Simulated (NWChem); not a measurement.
|  | SMILES | formula | geometry optimised at |
|---|---|---|---|
| A | OCCO | C2H6O2 | PBE0/def2-SVP |
| B | N(/C=O)=C\[SiH3] | C2H5NOSi | PBE0/def2-SVP |
| C | S[SiH] | SiH2S, singlet | PBE-D3(BJ)/def2-SVP |
| D | C#C[SiH3] | C2H4Si | PBE0/def2-SVP |

**Question.** Rank by static isotropic polarisability, lowest first, as NWChem gives it at PBE/6-31+G*. Flexible species stand in one conformer each, which need not be the lowest.

**Answer.** A (35.8 bohr³), D (46.0 bohr³), C (50.0 bohr³), B (66.4 bohr³)
